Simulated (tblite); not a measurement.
**IPEA1-xTB run of CH6BClP− (SMILES C[BH-](P)Cl)**

What is the energy change on altering one bond length of CH6BClP− at IPEA1-xTB? Input form: a Python script.

The calculation is run with tblite 0.8.0.

5 further runs of the same task are left out: 5 set aside as unsound or not needed.

**1. The system as given**

CH6BClP− has 10 atoms, charge -1, and is taken as a singlet. As SMILES, `C[BH-](P)Cl`. The shape is that of a GFN2-xTB optimisation. This is one conformer, not always the lowest.

Bond lengths: C1–B2 1.625 Å, B2–P3 1.997 Å, B2–Cl4 1.883 Å, C1–H5 1.092 Å, C1–H6 1.092 Å, C1–H7 1.092 Å, B2–H8 1.202 Å, P3–H9 1.382 Å, P3–H10 1.382 Å. Some angles: C1–B2–P3 110.6°, C1–B2–Cl4 109.0°, P3–B2–Cl4 108.4°, C1–B2–H8 114.0°, P3–B2–H8 107.7°, Cl4–B2–H8 106.9°, B2–C1–H5 111.7°, B2–C1–H6 112.3°, B2–C1–H7 110.6°, B2–P3–H9 97.8°.

**2. Energy and gradient at IPEA1-xTB**

The input, molecule.xyz:

```xyz
10
start geometry
C     -0.819450     1.077480     0.088300
B     -0.101960    -0.323650     0.492500
P      1.736050    -0.420550    -0.283180
Cl    -1.114920    -1.752930    -0.198700
H     -1.829650     1.146590     0.497230
H     -0.898270     1.205430    -0.993030
H     -0.250550     1.926000     0.475120
H     -0.009190    -0.501850     1.677500
H      1.372840    -0.572510    -1.608220
H      1.915100    -1.784010    -0.147520
```

The input, job.py:

```python
import json
import numpy as np
from tblite.interface import Calculator
from tblite.interface import symbols_to_numbers

symbols = list(map(str, np.loadtxt("molecule.xyz", skiprows=2, usecols=0, dtype=str, ndmin=1)))
numbers = np.array(symbols_to_numbers(symbols))
positions = np.loadtxt("molecule.xyz", skiprows=2, usecols=(1, 2, 3), ndmin=2) / 0.52917721

calculator = Calculator("IPEA1-xTB", numbers, positions, charge=-1, uhf=0)
calculator.set("verbosity", 0)
calculator.set("accuracy", 0.1)
calculator.add("spin-polarization", 1.0)
result = calculator.singlepoint()

print(f"Total energy: {result.get('energy') * 627.5095:.8f} kcal/mol")
eps = np.atleast_2d(result.get("orbital-energies")) * 27.211386
occ = np.atleast_2d(result.get("orbital-occupations"))
filled = occ.sum(axis=0) if eps.shape[0] == 1 else occ[0]
homo = np.nonzero(filled > 0.5)[0].max()
print("  MO   occupation   energy/eV")
for i in range(max(0, homo - 4), min(eps.shape[1], homo + 5)):
    print(f"{i + 1:4d} {filled[i]:10.4f} {eps[0, i]:12.4f}")
mu = result.get("dipole") * 2.541746
print(f"dipole: {np.linalg.norm(mu):.4f} D, components " + " ".join(f"{c:.4f}" for c in mu))
q = result.get("charges")
g = result.get("gradient")
print("atom     charge      dE/dx        dE/dy        dE/dz   (Eh/bohr)")
for i, s in enumerate(symbols):
    print(f"{s:<2}{i + 1:<3} {q[i]:9.4f} {g[i, 0]:12.7f} {g[i, 1]:12.7f} {g[i, 2]:12.7f}")
print(f"gradient norm {np.linalg.norm(g):.6f} Eh/bohr")
out = {k: np.asarray(result.get(k)).tolist() for k in ("energy", "gradient", "charges", "dipole", "orbital-energies", "orbital-occupations")}
out.update(symbols=symbols, positions=(positions * 0.529177210903).tolist())
json.dump(out, open("results.json", "w"))
```

Started as:

```sh
$ python job.py
```

Log:

```text
Total energy: -9183.64091931 kcal/mol
  MO   occupation   energy/eV
   9     1.0000      -9.4996
  10     1.0000      -9.4180
  11     1.0000      -8.3954
  12     1.0000      -8.3285
  13     1.0000      -6.9775
  14     0.0000      -2.0341
  15     0.0000      -1.1438
  16     0.0000      -0.7792
  17     0.0000       1.0509
dipole: 3.8141 D, components 0.1315 3.7517 -0.6744
atom     charge      dE/dx        dE/dy        dE/dz   (Eh/bohr)
C 1     -0.1025   -0.0015439    0.0062391   -0.0024775
B 2     -0.1313   -0.0116424    0.0135167   -0.0008756
P 3     -0.1899    0.0159810    0.0148792    0.0078240
Cl4     -0.4024   -0.0076513   -0.0093477   -0.0023015
H 5     -0.0159    0.0054801   -0.0041423   -0.0001572
H 6     -0.0025    0.0020738   -0.0030652    0.0051414
H 7     -0.0145    0.0002505   -0.0068094   -0.0004471
H 8     -0.0889    0.0039480   -0.0007288   -0.0006529
H 9     -0.0261   -0.0036184   -0.0043874   -0.0043741
H 10    -0.0260   -0.0032772   -0.0061541   -0.0016794
gradient norm 0.036182 Eh/bohr
```

Wall time 0.31 s (1 thread of Intel Xeon at 2.50GHz (Skylake/Cascade Lake), shared host).

**3. The distorted shape at the same level**

The input, script.py:

```python
import json
import numpy as np
from tblite.interface import Calculator

symbols = ["C", "B", "P", "Cl", "H", "H", "H", "H", "H", "H"]
numbers = np.array([6, 5, 15, 17, 1, 1, 1, 1, 1, 1])
positions = np.array([  # bohr
    [-0.021392, 1.931667, -0.451327],
    [1.334468, -0.716085, 0.312500],
    [4.807803, -0.899200, -1.153323],
    [-0.579749, -3.417033, -0.993678],
    [-3.457537, 2.166741, 0.939629],
    [-0.170340, 2.173457, -2.494745],
    [1.053673, 3.535137, 0.279657],
    [1.509778, -1.052834, 2.551826],
    [4.121436, -1.186363, -3.657285],
    [5.146159, -3.475766, -0.896962],
])

calc = Calculator("IPEA1-xTB", numbers, positions, charge=-1, uhf=0)
calc.set("verbosity", 0)
calc.set("accuracy", 0.1)
calc.add("spin-polarization", 1.0)
res = calc.singlepoint()

print(f"Total energy: {res.get('energy') * 2625.4996:.8f} kJ/mol")
eps = np.atleast_2d(res.get("orbital-energies")) * 27.211386
occ = np.atleast_2d(res.get("orbital-occupations"))
filled = occ.sum(axis=0) if eps.shape[0] == 1 else occ[0]
homo = np.nonzero(filled > 0.5)[0].max()
print("  MO   occupation   energy/eV")
for i in range(max(0, homo - 4), min(eps.shape[1], homo + 5)):
    print(f"{i + 1:4d} {filled[i]:10.4f} {eps[0, i]:12.4f}")
mu = res.get("dipole") * 2.541746
print(f"dipole: {np.linalg.norm(mu):.4f} D, components " + " ".join(f"{c:.4f}" for c in mu))
q = res.get("charges")
g = res.get("gradient")
print("atom     charge      dE/dx        dE/dy        dE/dz   (Eh/bohr)")
for i, s in enumerate(symbols):
    print(f"{s:<2}{i + 1:<3} {q[i]:9.4f} {g[i, 0]:12.7f} {g[i, 1]:12.7f} {g[i, 2]:12.7f}")
print(f"gradient norm {np.linalg.norm(g):.6f} Eh/bohr")
out = {k: np.asarray(res.get(k)).tolist() for k in ("energy", "gradient", "charges", "dipole", "orbital-energies", "orbital-occupations")}
out.update(symbols=symbols, positions=(positions * 0.529177210903).tolist())
json.dump(out, open("results.json", "w"))
```

Started as:

```sh
$ python script.py
```

Log:

```text
Total energy: -38000.14967007 kJ/mol
  MO   occupation   energy/eV
   9     1.0000      -9.6951
  10     1.0000      -8.9693
  11     1.0000      -8.5836
  12     1.0000      -8.2174
  13     1.0000      -7.2224
  14     0.0000      -4.1022
  15     0.0000      -1.8141
  16     0.0000      -1.3070
  17     0.0000      -1.0929
dipole: 3.4835 D, components -1.1443 3.2901 -0.0256
atom     charge      dE/dx        dE/dy        dE/dz   (Eh/bohr)
C 1     -0.0522    0.0289554    0.0140047   -0.0196625
B 2     -0.1255    0.0173311    0.0056928   -0.0078848
P 3     -0.1629    0.0135537    0.0097849    0.0111519
Cl4     -0.3911   -0.0108864   -0.0096210   -0.0023151
H 5     -0.1369   -0.0823119    0.0023659    0.0345991
H 6     -0.0006    0.0186498   -0.0046453   -0.0044958
H 7     -0.0123    0.0165552   -0.0064862   -0.0047997
H 8     -0.0911    0.0026151   -0.0000093    0.0005233
H 9     -0.0143   -0.0039365   -0.0042536   -0.0046156
H 10    -0.0131   -0.0005254   -0.0068329   -0.0025009
gradient norm 0.106105 Eh/bohr
```

Run time: 0.29 s. Hardware: 1 thread of Intel Xeon at 2.50GHz (Skylake/Cascade Lake), shared host.

**4. What came out**

At IPEA1-xTB:

```
                                                         quantity         value
                                        first shape: total energy  -14.63506 Eh
                                         first shape: HOMO energy      -6.98 eV
                                         first shape: LUMO energy      -2.03 eV
                                       first shape: HOMO–LUMO gap       4.94 eV
                            first shape: largest force on an atom    1.193 eV/Å
                                    distorted shape: total energy  -14.47349 Eh
                                     distorted shape: HOMO energy      -7.22 eV
                                     distorted shape: LUMO energy      -4.10 eV
                                   distorted shape: HOMO–LUMO gap       3.12 eV
                        distorted shape: largest force on an atom    4.593 eV/Å
energy change with the C1–H5 bond stretched from 1.092 to 1.966 Å      4.397 eV
```

What this shows: With the C1–H5 bond stretched from 1.092 to 1.966 Å the energy rises by 4.40 eV (101 kcal/mol). The first shape isn't relaxed at this level, so the change isn't measured from a minimum. The largest force (first shape) is 1.19 eV/Å: the shape isn't a stationary point for this species at this level.
